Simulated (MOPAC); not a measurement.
# PM6 (COSMO thf) run of CH3BiCl2 (SMILES [CH3][Bi]([Cl])[Cl])

We compute a structure relaxation of CH3BiCl2. 

The calculation is run with MOPAC 23.2.5.

3 further runs of the same task are left out: 3 that didn't finish.

## Step 1: The molecule

CH3BiCl2 has 7 atoms, charge 0, and is taken as a singlet. As SMILES, `[CH3][Bi]([Cl])[Cl]`. The coordinates come from a PBE0-D4/def2-TZVP relaxation. The run starts from this shape.

Bond lengths: C1–Bi2 2.231 Å, Bi2–Cl3 2.443 Å, Bi2–Cl4 2.443 Å, C1–H5 1.091 Å, C1–H6 1.090 Å, C1–H7 1.089 Å. Angles: C1–Bi2–Cl3 93.2°, C1–Bi2–Cl4 93.2°, Cl3–Bi2–Cl4 99.2°, Bi2–C1–H5 109.0°, Bi2–C1–H6 109.0°, Bi2–C1–H7 107.2°, H5–C1–H6 110.6°, H5–C1–H7 110.4°, H6–C1–H7 110.4°.

## Step 2: A geometry optimisation at PM6 (COSMO thf)

File mol.xyz:

```xyz
7
CH3BiCl2
C     -0.255300     0.907900    -0.117600
Bi    -0.435900    -1.084500     0.869600
Cl     1.965900    -1.249800     1.283300
Cl    -0.548000    -2.280500    -1.257400
H     -1.204400     1.156100    -0.593900
H      0.004700     1.654800     0.633200
H      0.534100     0.827900    -0.863000
```

File job.mop:

```
MOZYME EPS=7.43 GNORM=0.05 CYCLES=200 XYZ PM6 AUX(PRECISION=6) THREADS=1
CH3BiCl2

C  -0.25530 1  0.90790 1 -0.11760 1
Bi -0.43590 1 -1.08450 1  0.86960 1
Cl  1.96590 1 -1.24980 1  1.28330 1
Cl -0.54800 1 -2.28050 1 -1.25740 1
H  -1.20440 1  1.15610 1 -0.59390 1
H   0.00470 1  1.65480 1  0.63320 1
H   0.53410 1  0.82790 1 -0.86300 1
```

Command:

```sh
$ obabel mol.xyz -omop -xk "MOZYME EPS=7.43 GNORM=0.05 CYCLES=200 XYZ PM6 AUX(PRECISION=6) THREADS=1" -O job.mop
$ mopac job.mop
```

job.out:

```text
MOPAC v23.2.5
PM6 CALCULATION RESULTS

 *  PM6        - The PM6 Hamiltonian to be used
 *  MOZYME     - USE LOCALIZED M.O.s IN SOLVING THE SCF EQUATIONS
 *  EPS=7.43   - USE COSMO IMPLICIT SOLVATION MODEL
 *  XYZ        - CARTESIAN COORDINATE SYSTEM TO BE USED
 *  THREADS=1  - MULTI-THREADING NOT USED
 *  CYCLES=    - DO A MAXIMUM OF 200 STEPS
 *  GNORM      - EXIT WHEN GRADIENT NORM DROPS BELOW 0.050
 *  AUX        - OUTPUT AUXILIARY INFORMATION
MOZYME EPS=7.43 GNORM=0.05 CYCLES=200 XYZ PM6 AUX(PRECISION=6) THREADS=1
 CH3BiCl2

   ATOM   CHEMICAL          X               Y               Z
  NUMBER   SYMBOL      (ANGSTROMS)     (ANGSTROMS)     (ANGSTROMS)

     1       C         -0.25530000  *   0.90790000  *  -0.11760000  *
     2      Bi         -0.43590000  *  -1.08450000  *   0.86960000  *
     3      Cl          1.96590000  *  -1.24980000  *   1.28330000  *
     4      Cl         -0.54800000  *  -2.28050000  *  -1.25740000  *
     5       H         -1.20440000  *   1.15610000  *  -0.59390000  *
     6       H          0.00470000  *   1.65480000  *   0.63320000  *
     7       H          0.53410000  *   0.82790000  *  -0.86300000  *

          CARTESIAN COORDINATES

    NO.       ATOM           X           Y           Z

     1         C         -0.2553      0.9079     -0.1176
     2        Bi         -0.4359     -1.0845      0.8696
     3        Cl          1.9659     -1.2498      1.2833
     4        Cl         -0.5480     -2.2805     -1.2574
     5         H         -1.2044      1.1561     -0.5939
     6         H          0.0047      1.6548      0.6332
     7         H          0.5341      0.8279     -0.8630

           Empirical Formula: C H3 Bi Cl2  =     7 atoms

      MOLECULAR POINT GROUP   :   Cs

          NO CHARGES FOUND.

          COMPUTED CHARGE ON SYSTEM: +0

          Geometry optimization using EF

          DIAGONAL MATRIX USED AS START HESSIAN

 CYCLE:     1 TIME:   0.051 TIME LEFT:  2.00D  GRAD.:    94.297 HEAT: -17.95477
 CYCLE:     2 TIME:   0.012 TIME LEFT:  2.00D  GRAD.:    32.178 HEAT: -26.26105
 CYCLE:     3 TIME:   0.023 TIME LEFT:  2.00D  GRAD.:    35.103 HEAT: -26.56577
 CYCLE:     4 TIME:   0.008 TIME LEFT:  2.00D  GRAD.:    22.891 HEAT: -27.34135
 CYCLE:     5 TIME:   0.023 TIME LEFT:  2.00D  GRAD.:    20.465 HEAT: -27.41891
 CYCLE:     6 TIME:   0.008 TIME LEFT:  2.00D  GRAD.:     2.928 HEAT: -27.71218
 CYCLE:     7 TIME:   0.008 TIME LEFT:  2.00D  GRAD.:     2.807 HEAT: -27.73426
 CYCLE:     8 TIME:   0.012 TIME LEFT:  2.00D  GRAD.:    10.301 HEAT: -27.75607
 CYCLE:     9 TIME:   0.008 TIME LEFT:  2.00D  GRAD.:     6.394 HEAT: -27.85270
 CYCLE:    10 TIME:   0.012 TIME LEFT:  2.00D  GRAD.:     2.088 HEAT: -27.87295
 CYCLE:    11 TIME:   0.008 TIME LEFT:  2.00D  GRAD.:     1.181 HEAT: -27.89225
 CYCLE:    12 TIME:   0.012 TIME LEFT:  2.00D  GRAD.:     1.005 HEAT: -27.89373
 CYCLE:    13 TIME:   0.035 TIME LEFT:  2.00D  GRAD.:     0.748 HEAT: -27.89693
 CYCLE:    14 TIME:   0.043 TIME LEFT:  2.00D  GRAD.:     1.287 HEAT: -27.89899
 CYCLE:    15 TIME:   0.008 TIME LEFT:  2.00D  GRAD.:     2.046 HEAT: -27.89653
 CYCLE:    16 TIME:   0.020 TIME LEFT:  2.00D  GRAD.:     1.587 HEAT: -27.89739
 CYCLE:    17 TIME:   0.012 TIME LEFT:  2.00D  GRAD.:     1.091 HEAT: -27.89770
 CYCLE:    18 TIME:   0.016 TIME LEFT:  2.00D  GRAD.:     0.653 HEAT: -27.89637
 CYCLE:    19 TIME:   0.012 TIME LEFT:  2.00D  GRAD.:     0.713 HEAT: -27.89752
 CYCLE:    20 TIME:   0.027 TIME LEFT:  2.00D  GRAD.:     0.611 HEAT: -27.89779
 CYCLE:    21 TIME:   0.074 TIME LEFT:  2.00D  GRAD.:     0.474 HEAT: -27.89832

     TRUST RADIUS NOW LESS THAN  0.00010 OPTIMIZATION TERMINATING
      THE GEOMETRY MAY NOT BE COMPLETELY OPTIMIZED
      (TO CONTINUE, ADD 'LET DDMIN=0.0' TO THE KEYWORD LINE)

 -------------------------------------------------------------------------------
 MOZYME EPS=7.43 GNORM=0.05 CYCLES=200 XYZ PM6 AUX(PRECISION=6) THREADS=1
 CH3BiCl2

     GEOMETRY OPTIMISED USING EIGENVECTOR FOLLOWING (EF).
     SCF FIELD WAS ACHIEVED

                              PM6 CALCULATION

          FINAL HEAT OF FORMATION =        -27.89879 KCAL/MOL =    -116.72852 KJ/MOL
          VAN DER WAALS AREA      =        147.12 SQUARE ANGSTROMS

          DIELECTRIC ENERGY       =         -0.43828 EV
          COSMO AREA              =        147.12 SQUARE ANGSTROMS
          COSMO VOLUME            =        147.80 CUBIC ANGSTROMS

          GRADIENT NORM           =          1.28665          =       0.48631 PER ATOM
          NO. OF FILLED LEVELS    =         13
          MOLECULAR WEIGHT        =        294.9211         POINT GROUP:  Cs

          MOLECULAR DIMENSIONS (Angstroms)

            Atom       Atom       Distance
            H     6   Cl     4     4.58313
            H     5   Cl     3     4.41514
            H     7   Bi     2     2.51767

          SCF CALCULATIONS        =         51

          WALL-CLOCK TIME         =      0.512 SECONDS
          COMPUTATION TIME        =      0.484 SECONDS

   ATOM   CHEMICAL          X               Y               Z
  NUMBER   SYMBOL      (ANGSTROMS)     (ANGSTROMS)     (ANGSTROMS)

     1       C         -0.27071481  *   0.96025575  *  -0.12248391  *
     2      Bi         -0.50416741  *  -1.06196603  *   0.92735118  *
     3      Cl          2.07552407  *  -1.31715596  *   1.24477190  *
     4      Cl         -0.47760583  *  -2.36483229  *  -1.33494856  *
     5       H         -1.20056227  *   1.28241736  *  -0.62869961  *
     6       H         -0.00723451  *   1.77235508  *   0.58012705  *
     7       H          0.51075566  *   0.97845785  *  -0.90141485  *

                             CARTESIAN COORDINATES

   1    C       -0.270714810     0.960255753    -0.122483911
   2   Bi       -0.504167410    -1.061966029     0.927351177
   3   Cl        2.075524073    -1.317155956     1.244771899
   4   Cl       -0.477605827    -2.364832287    -1.334948560
   5    H       -1.200562272     1.282417355    -0.628699607
   6    H       -0.007234507     1.772355077     0.580127046
   7    H        0.510755655     0.978457849    -0.901414853

           Empirical Formula: C H3 Bi Cl2  =     7 atoms

              NET ATOMIC CHARGES AND DIPOLE CONTRIBUTIONS

  ATOM NO.   TYPE          CHARGE      No. of ELECS.   s-Pop       p-Pop       d-Pop
    1          C          -0.670952        4.6710     1.05572     3.61523
    2         Bi           0.862039        4.1380     1.90151     2.23646
    3         Cl          -0.409525        7.4095     1.99408     5.41056     0.00489
    4         Cl          -0.408413        7.4084     1.99408     5.40944     0.00489
    5          H           0.208902        0.7911     0.79110
    6          H           0.209153        0.7908     0.79085
    7          H           0.208797        0.7912     0.79120
 DIPOLE           X         Y         Z       TOTAL
 POINT-CHG.    -5.060     3.787     3.453     7.202
 HYBRID         0.490     0.334    -0.623     0.860
 SUM           -4.571     4.121     2.830     6.773

          ATOMIC ORBITAL ELECTRON POPULATIONS

     Atom    s        px        py        pz      x^2-y^2     xz        z^2       yz        xy
    1  C   1.05572   1.22215   1.18092   1.21216
    2 Bi   1.90151   0.65368   0.82547   0.75730
    3 Cl   1.99408   1.48550   1.96952   1.95553   0.00288   0.00050   0.00097   0.00005   0.00049
    4 Cl   1.99408   1.95677   1.85421   1.59847   0.00032   0.00028   0.00191   0.00229   0.00010
    5  H   0.79110
    6  H   0.79085
    7  H   0.79120

 *                    *
 * JOB ENDED NORMALLY *
 *                    *

 TOTAL JOB TIME:             0.52 SECONDS

 == MOPAC DONE ==
```

Wall time 0.54 s (1 thread of Arm Neoverse N1, shared host).

Step by step:

```
step  energy from the first frame kept (eV)  largest force (eV/Å)
   0                                 0.0000                2.8033
   1                                -0.3602                0.7768
   2                                -0.3734                0.8408
   3                                -0.4070                0.6545
   4                                -0.4104                0.6037
   5                                -0.4231                0.0610
   6                                -0.4241                0.0580
   7                                -0.4250                0.3209
   8                                -0.4292                0.1788
   9                                -0.4301                0.0496
  10                                -0.4309                0.0322
  11                                -0.4310                0.0273
  12                                -0.4311                0.0249
  13                                -0.4312                0.0318
  14                                -0.4311                0.0608
  15                                -0.4312                0.0425
  16                                -0.4312                0.0379
  17                                -0.4311                0.0134
  18                                -0.4312                0.0173
  19                                -0.4312                0.0141
  20                                -0.4312                0.0105
```

After the run. Bond lengths: C1–Bi2 2.290 Å, Bi2–Cl3 2.612 Å, Bi2–Cl4 2.611 Å, C1–H5 1.107 Å, C1–H6 1.106 Å, C1–H7 1.104 Å. Angles: C1–Bi2–Cl3 92.4°, C1–Bi2–Cl4 92.4°, Cl3–Bi2–Cl4 92.7°, Bi2–C1–H5 112.4°, Bi2–C1–H6 112.4°, Bi2–C1–H7 114.2°, H5–C1–H6 106.1°, H5–C1–H7 105.5°, H6–C1–H7 105.5°.

## Step 3: Outcome

At PM6 (COSMO thf):

| quantity | value |
| --- | --- |
| heat of formation | -27.9 kcal/mol |

At the final geometry: Bond lengths: C1–Bi2 2.290 Å, Bi2–Cl3 2.612 Å, Bi2–Cl4 2.611 Å, C1–H5 1.107 Å, C1–H6 1.106 Å, C1–H7 1.104 Å. Angles: C1–Bi2–Cl3 92.4°, C1–Bi2–Cl4 92.4°, Cl3–Bi2–Cl4 92.7°, Bi2–C1–H5 112.4°, Bi2–C1–H6 112.4°, Bi2–C1–H7 114.2°, H5–C1–H6 106.1°, H5–C1–H7 105.5°, H6–C1–H7 105.5°. The optimisation stopped short of its gradient threshold. The optimisation took 20 steps and changed the energy by -0.431 eV.
